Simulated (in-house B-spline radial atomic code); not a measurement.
# No⁵⁶⁺: excited configurations in jj coupling

Wanted: excitation energies of No⁵⁶⁺ as differences of total energies (ΔSCF).

Method: Dirac-Hartree-Fock, average of configuration, Fermi nucleus, basis-set limit. Code: in-house B-spline radial atomic code version 1.

## Step 1: The atom as given

- element: nobelium (Z = 102)
- charge: +56
- electrons: 46
- configuration: 1s2 2s2 2p6 3s2 3p6 3d10 4s2 4p6 4d10
- Hamiltonian: Dirac-Coulomb
- nucleus: Fermi, rms radius 5.899 fm

Input settings:

```ini
Z = 102
electrons = 46.0
configuration = 1s2 2s2 2p6 3s2 3p6 3d10 4s2 4p6 4d10
hamiltonian = dirac
method = hf
spin_polarised = False
nucleus = fermi
rms_radius = 5.8989240695087215
mass_number = 259
atomic_mass = 259.100998364
speed_of_light = 137.035999084
```

From the earlier run of the reference: total energy -34443.134268 hartree. Levels, eight at most:

```
orbital  occupation  energy (eV)  <r> (bohr)
  3p3/2           4     -8648.07      0.1359
  3d3/2           4     -7987.62      0.1165
  3d5/2           6     -7690.77      0.1222
  4s1/2           2     -4747.65      0.2555
  4p1/2           2     -4544.44      0.2508
  4p3/2           4     -4038.46      0.2810
  4d3/2           4     -3726.09      0.2694
  4d5/2           6     -3630.92      0.2776
```

## Step 2: Configuration 1s2 2s2 2p6 3s2 3p6 3d-3 3d+6 4s2 4p6 4d10 5s1

In configurations, a minus sign after the shell means j = l − 1/2 and a plus sign j = l + 1/2; the count of electrons follows.

Settings: those of step 1 with these lines changed.

```diff
@@ -2,3 +2,3 @@
 electrons = 46.0
-configuration = 1s2 2s2 2p6 3s2 3p6 3d10 4s2 4p6 4d10
+configuration = 1s2 2s2 2p6 3s2 3p6 3d-3 3d+6 4s2 4p6 4d10 5s1
 hamiltonian = dirac
```

Results of the run (chosen fields of its result record, rounded):

```text
{
  "status": "converged",
  "scf [iteration, energy, orbital gradient]": [
    [1, -34091.6653389, 13.1],
    [2, -34243.6293413, 1.69],
    [3, -34246.3156686, 0.726],
    [4, -34246.8042091, 0.313],
    [5, -34246.9107755, 0.0447],
    [6, -34246.9130966, 0.000322],
    [7, -34246.9130967, 1.18e-05],
    [8, -34246.9130967, 9.93e-08]
  ],
  "energy [hartree]": {"total": -34246.9130967, "kinetic": 45423.2443375, "nuclear": -86030.4513725, "coulomb": 6791.99779465, "exact_exchange": -431.703856412},
  "breit [hartree]": {"gaunt": 59.7109, "retardation": -6.116863, "frequency_dependence": -1.664579},
  "qed [hartree]": {"self_energy": 54.09078, "uehling": -16.04654, "wichmann_kroll": 0.9484953},
  "recoil [hartree]": 0.04075739,
  "total_with_corrections [hartree]": -34155.9501436,
  "orbitals [hartree, bohr; first row names the columns]": [
    ["name", "occ", "eps", "<r>"],
    ["1s1/2", 2.0, -5640.752, 0.01162],
    ["2s1/2", 2.0, -1196.7558, 0.047805],
    ["2p1/2", 2.0, -1161.1765, 0.038082],
    ["2p3/2", 4.0, -922.73999, 0.049723],
    ["3s1/2", 2.0, -395.59984, 0.12399],
    ["3p1/2", 2.0, -379.29973, 0.11569],
    ["3p3/2", 4.0, -321.34632, 0.13542],
    ["3d3/2", 3.0, -297.58223, 0.1165],
    ["3d5/2", 6.0, -286.63744, 0.12153],
    ["4s1/2", 2.0, -176.24804, 0.25402],
    ["4p1/2", 2.0, -168.76045, 0.2492],
    ["4p3/2", 4.0, -149.91779, 0.27923],
    ["4d3/2", 4.0, -138.47725, 0.2667],
    ["4d5/2", 6.0, -135.00857, 0.27523],
    ["5s1/2", 1.0, -96.886264, 0.44524]
  ],
  "sum_r [bohr^k]": {"-1": 843.789, "1": 7.780435, "2": 2.034636},
  "energy_minus_base [hartree]": 196.221171,
  "energy_minus_base_with_corrections [hartree]": 195.902568
}
```

It took 0.41 s on 1 thread, shared host.

energy_minus_base is the energy less that of the reference run.

## Step 3: 1s2 2s2 2p6 3s2 3p6 3d10 4s2 4p6 4d-3 4d+6 7g-1

Settings: those of step 2 with these lines changed.

```diff
@@ -2,3 +2,3 @@
 electrons = 46.0
-configuration = 1s2 2s2 2p6 3s2 3p6 3d-3 3d+6 4s2 4p6 4d10 5s1
+configuration = 1s2 2s2 2p6 3s2 3p6 3d10 4s2 4p6 4d-3 4d+6 7g-1
 hamiltonian = dirac
```

Results of the run:

```text
{
  "status": "converged",
  "scf [iteration, energy, orbital gradient]": [
    [1, -34186.7843868, 13.6],
    [2, -34337.2739216, 1.61],
    [3, -34339.9423509, 0.688],
    [4, -34340.4279079, 0.292],
    [5, -34340.5336994, 0.0448],
    [6, -34340.5360339, 0.000375],
    [7, -34340.5360341, 9.55e-06],
    [8, -34340.5360341, 1.18e-07]
  ],
  "energy [hartree]": {"total": -34340.5360341, "kinetic": 45493.6984556, "nuclear": -86232.5084795, "coulomb": 6835.87750475, "exact_exchange": -437.603514975},
  "breit [hartree]": {"gaunt": 60.00504, "retardation": -6.137672, "frequency_dependence": -1.663886},
  "qed [hartree]": {"self_energy": 53.95224, "uehling": -16.00608, "wichmann_kroll": 0.9462632},
  "recoil [hartree]": 0.04070616,
  "total_with_corrections [hartree]": -34249.399416,
  "orbitals [hartree, bohr; first row names the columns]": [
    ["name", "occ", "eps", "<r>"],
    ["1s1/2", 2.0, -5638.3217, 0.01162],
    ["2s1/2", 2.0, -1194.2633, 0.047819],
    ["2p1/2", 2.0, -1158.7928, 0.038098],
    ["2p3/2", 4.0, -920.24702, 0.049743],
    ["3s1/2", 2.0, -394.50047, 0.12426],
    ["3p1/2", 2.0, -378.46214, 0.11595],
    ["3p3/2", 4.0, -320.40846, 0.13581],
    ["3d3/2", 4.0, -296.15253, 0.11654],
    ["3d5/2", 6.0, -285.31626, 0.12203],
    ["4s1/2", 2.0, -176.41186, 0.25484],
    ["4p1/2", 2.0, -168.77238, 0.25004],
    ["4p3/2", 4.0, -150.2695, 0.28001],
    ["4d3/2", 3.0, -138.86677, 0.268],
    ["4d5/2", 6.0, -135.35668, 0.27631],
    ["7g7/2", 1.0, -34.264701, 1.0673]
  ],
  "sum_r [bohr^k]": {"-1": 845.7689, "1": 8.274986, "2": 3.051283},
  "energy_minus_base [hartree]": 102.598234,
  "energy_minus_base_with_corrections [hartree]": 102.453296
}
```

It took 0.49 s on 1 thread, shared host.

## Step 4: Configuration 1s2 2s2 2p6 3s2 3p6 3d10 4s2 4p-1 4p+4 4d10 7p-1

Settings: those of step 3 with these lines changed.

```diff
@@ -2,3 +2,3 @@
 electrons = 46.0
-configuration = 1s2 2s2 2p6 3s2 3p6 3d10 4s2 4p6 4d-3 4d+6 7g-1
+configuration = 1s2 2s2 2p6 3s2 3p6 3d10 4s2 4p-1 4p+4 4d10 7p-1
 hamiltonian = dirac
```

Results of the run:

```text
{
  "status": "converged",
  "scf [iteration, energy, orbital gradient]": [
    [1, -34165.4875554, 13.4],
    [2, -34315.2576012, 2.32],
    [3, -34317.9288846, 0.89],
    [4, -34318.4121221, 0.34],
    [5, -34318.516718, 0.0824],
    [6, -34318.5191371, 0.00905],
    [7, -34318.5191411, 0.000656],
    [8, -34318.5191412, 0.00134],
    [9, -34318.5191412, 4.98e-05],
    [10, -34318.5191412, 2.57e-05],
    [11, -34318.5191412, 2.52e-06],
    [12, -34318.5191412, 1.55e-07]
  ],
  "energy [hartree]": {"total": -34318.5191412, "kinetic": 45421.0493852, "nuclear": -86133.5897362, "coulomb": 6829.93305285, "exact_exchange": -435.911843033},
  "breit [hartree]": {"gaunt": 59.81933, "retardation": -6.122983, "frequency_dependence": -1.672451},
  "qed [hartree]": {"self_energy": 53.90131, "uehling": -15.98859, "wichmann_kroll": 0.9450194},
  "recoil [hartree]": 0.0408609,
  "total_with_corrections [hartree]": -34227.5966532,
  "orbitals [hartree, bohr; first row names the columns]": [
    ["name", "occ", "eps", "<r>"],
    ["1s1/2", 2.0, -5638.9622, 0.011619],
    ["2s1/2", 2.0, -1194.4181, 0.047816],
    ["2p1/2", 2.0, -1158.9479, 0.038102],
    ["2p3/2", 4.0, -920.37742, 0.04974],
    ["3s1/2", 2.0, -394.61138, 0.12426],
    ["3p1/2", 2.0, -378.45825, 0.11608],
    ["3p3/2", 4.0, -320.53115, 0.1358],
    ["3d3/2", 4.0, -296.31645, 0.11638],
    ["3d5/2", 6.0, -285.41817, 0.12203],
    ["4s1/2", 2.0, -176.27411, 0.25485],
    ["4p1/2", 1.0, -168.6354, 0.25081],
    ["4p3/2", 4.0, -150.28784, 0.27995],
    ["4d3/2", 4.0, -138.66905, 0.2682],
    ["4d5/2", 6.0, -135.39402, 0.27619],
    ["7p1/2", 1.0, -42.917688, 0.99528]
  ],
  "sum_r [bohr^k]": {"-1": 844.7989, "1": 8.221148, "2": 2.87823},
  "energy_minus_base [hartree]": 124.615127,
  "energy_minus_base_with_corrections [hartree]": 124.256059
}
```

Wall time 0.56 s (1 thread, shared host).

## Step 5: Run with 1s2 2s2 2p6 3s2 3p6 3d10 4s2 4p-1 4p+4 4d10 8p+1

Settings: those of step 4 with these lines changed.

```diff
@@ -2,3 +2,3 @@
 electrons = 46.0
-configuration = 1s2 2s2 2p6 3s2 3p6 3d10 4s2 4p-1 4p+4 4d10 7p-1
+configuration = 1s2 2s2 2p6 3s2 3p6 3d10 4s2 4p-1 4p+4 4d10 8p+1
 hamiltonian = dirac
```

Results of the run:

```text
{
  "status": "converged",
  "scf [iteration, energy, orbital gradient]": [
    [1, -34152.7903354, 13.3],
    [2, -34302.7250214, 1.52],
    [3, -34305.4490655, 0.646],
    [4, -34305.9423244, 0.274],
    [5, -34306.0491835, 0.042],
    [6, -34306.0515938, 0.000415],
    [7, -34306.051594, 6.95e-06],
    [8, -34306.051594, 6.02e-08]
  ],
  "energy [hartree]": {"total": -34306.051594, "kinetic": 45401.1478735, "nuclear": -86085.4708046, "coulomb": 6814.10620677, "exact_exchange": -435.834869696},
  "breit [hartree]": {"gaunt": 59.78991, "retardation": -6.12117, "frequency_dependence": -1.676146},
  "qed [hartree]": {"self_energy": 53.89836, "uehling": -15.98628, "wichmann_kroll": 0.9448565},
  "recoil [hartree]": 0.0408753,
  "total_with_corrections [hartree]": -34215.1611818,
  "orbitals [hartree, bohr; first row names the columns]": [
    ["name", "occ", "eps", "<r>"],
    ["1s1/2", 2.0, -5639.3977, 0.011619],
    ["2s1/2", 2.0, -1194.8018, 0.047815],
    ["2p1/2", 2.0, -1159.323, 0.038102],
    ["2p3/2", 4.0, -920.76271, 0.049739],
    ["3s1/2", 2.0, -394.9668, 0.12425],
    ["3p1/2", 2.0, -378.80296, 0.11607],
    ["3p3/2", 4.0, -320.88656, 0.13579],
    ["3d3/2", 4.0, -296.67, 0.11638],
    ["3d5/2", 6.0, -285.77419, 0.12202],
    ["4s1/2", 2.0, -176.59888, 0.25481],
    ["4p1/2", 1.0, -169.54886, 0.24978],
    ["4p3/2", 4.0, -150.61032, 0.27989],
    ["4d3/2", 4.0, -138.98736, 0.26815],
    ["4d5/2", 6.0, -135.71541, 0.27613],
    ["8p3/2", 1.0, -29.843722, 1.4179]
  ],
  "sum_r [bohr^k]": {"-1": 844.3271, "1": 8.641695, "2": 4.01155},
  "energy_minus_base [hartree]": 137.082674,
  "energy_minus_base_with_corrections [hartree]": 136.69153
}
```

Wall time 0.46 s (1 thread, shared host).

## Step 6: 1s2 2s2 2p6 3s2 3p6 3d-4 3d+5 4s2 4p6 4d10 8s1

Settings: those of step 5 with these lines changed.

```diff
@@ -2,3 +2,3 @@
 electrons = 46.0
-configuration = 1s2 2s2 2p6 3s2 3p6 3d10 4s2 4p-1 4p+4 4d10 8p+1
+configuration = 1s2 2s2 2p6 3s2 3p6 3d-4 3d+5 4s2 4p6 4d10 8s1
 hamiltonian = dirac
```

Results of the run:

```text
{
  "status": "converged",
  "scf [iteration, energy, orbital gradient]": [
    [1, -34037.8753987, 13.1],
    [2, -34189.9394624, 1.65],
    [3, -34192.4462404, 0.711],
    [4, -34192.9067424, 0.308],
    [5, -34193.0086046, 0.0423],
    [6, -34193.0106914, 0.000379],
    [7, -34193.0106915, 1.13e-05],
    [8, -34193.0106915, 1.43e-07]
  ],
  "energy [hartree]": {"total": -34193.0106915, "kinetic": 45368.4624262, "nuclear": -85859.5203461, "coulomb": 6729.14525652, "exact_exchange": -431.098028187},
  "breit [hartree]": {"gaunt": 59.77734, "retardation": -6.106034, "frequency_dependence": -1.658678},
  "qed [hartree]": {"self_energy": 53.97774, "uehling": -16.0185, "wichmann_kroll": 0.9469683},
  "recoil [hartree]": 0.04067106,
  "total_with_corrections [hartree]": -34102.0511856,
  "orbitals [hartree, bohr; first row names the columns]": [
    ["name", "occ", "eps", "<r>"],
    ["1s1/2", 2.0, -5642.133, 0.01162],
    ["2s1/2", 2.0, -1198.0778, 0.047809],
    ["2p1/2", 2.0, -1162.7635, 0.038096],
    ["2p3/2", 4.0, -923.90446, 0.049717],
    ["3s1/2", 2.0, -397.02924, 0.124],
    ["3p1/2", 2.0, -381.28453, 0.11566],
    ["3p3/2", 4.0, -322.59433, 0.13544],
    ["3d3/2", 4.0, -299.13812, 0.11594],
    ["3d5/2", 5.0, -288.03238, 0.12212],
    ["4s1/2", 2.0, -177.54903, 0.25389],
    ["4p1/2", 2.0, -170.15848, 0.24896],
    ["4p3/2", 4.0, -151.21118, 0.27886],
    ["4d3/2", 4.0, -139.91723, 0.26666],
    ["4d5/2", 6.0, -136.27492, 0.27441],
    ["8s1/2", 1.0, -32.099583, 1.3339]
  ],
  "sum_r [bohr^k]": {"-1": 842.1125, "1": 8.65747, "2": 3.789456},
  "energy_minus_base [hartree]": 250.123577,
  "energy_minus_base_with_corrections [hartree]": 249.801526
}
```

It took 0.48 s on 1 thread, shared host.

Radial density 4πr²n(r) and radial functions P(r) = rR(r):

```
r (bohr)      4πr²n   3d5/2    8s1/2
 0.00135      57.35  0.0002   0.1400
 0.00207      88.14  0.0007   0.1680
 0.00318      125.1  0.0025   0.1885
 0.00489      157.9  0.0082   0.1868
 0.00751      169.1  0.0261   0.1410
  0.0115      154.3  0.0792   0.0305
  0.0177      148.1  0.2274  -0.1389
  0.0272      185.6  0.5874  -0.2718
  0.0417      196.8  1.2988  -0.1791
  0.0641      161.8  2.3084   0.1990
  0.0984      185.9  2.9518   0.3450
   0.151      107.1  2.3381  -0.2654
   0.232      94.84  0.9177  -0.2629
   0.356      47.45  0.1355   0.5866
   0.547      2.271  0.0062  -0.6587
   0.840     0.5246  0.0001   0.7228
    1.29     0.7214  0.0000  -0.8493
    1.98     0.2184  0.0000  -0.4673
    3.04  2.230e-05  0.0000  -0.0047
    4.67  1.891e-08  0.0000  -0.0001
```

On the record's full grid the radial density has clear maxima near r = 0.0075, 0.034, 0.098, 0.23, 0.84, 1.6 bohr.

X-ray form factor of the spherical density:

```
sinθ/λ (1/Å)  f (electrons)
           0         46.000
         0.1         45.729
         0.2         45.005
         0.3         44.025
         0.4         42.954
         0.6         40.609
         0.8         37.663
           1         34.283
         1.4         27.678
         1.8         22.158
         2.5         16.338
           4         10.807
           6          6.162
```

## Step 7: The excitation energies

| net move | configuration | energy above the reference (eV) | with Breit, QED, recoil (eV) | largest <r> (bohr) |
| --- | --- | --- | --- | --- |
| 4d3/2 → 7g7/2 | 1s2 2s2 2p6 3s2 3p6 3d10 4s2 4p6 4d-3 4d+6 7g-1 | 2791.84 | 2787.90 | 1.07 |
| 4p1/2 → 7p1/2 | 1s2 2s2 2p6 3s2 3p6 3d10 4s2 4p-1 4p+4 4d10 7p-1 | 3390.95 | 3381.18 | 0.995 |
| 4p1/2 → 8p3/2 | 1s2 2s2 2p6 3s2 3p6 3d10 4s2 4p-1 4p+4 4d10 8p+1 | 3730.21 | 3719.57 | 1.42 |
| 3d3/2 → 5s | 1s2 2s2 2p6 3s2 3p6 3d-3 3d+6 4s2 4p6 4d10 5s1 | 5339.45 | 5330.78 | 0.445 |
| 3d5/2 → 8s | 1s2 2s2 2p6 3s2 3p6 3d-4 3d+5 4s2 4p6 4d10 8s1 | 6806.21 | 6797.45 | 1.33 |

What this shows: At the bottom stands 4d3/2 → 7g7/2 (2791.84 eV), at the top 3d5/2 → 8s (6806.21 eV). 3 of them lie more than 2 % above the ionisation threshold that Koopmans' theorem gives (3630.92 eV), where such states can decay by emitting an electron. Two partly filled shells share a symmetry and can mix in the average, which may lower the energy, for: 4p1/2 → 7p1/2. These are averages over configurations, without correlation, not spectroscopic levels.
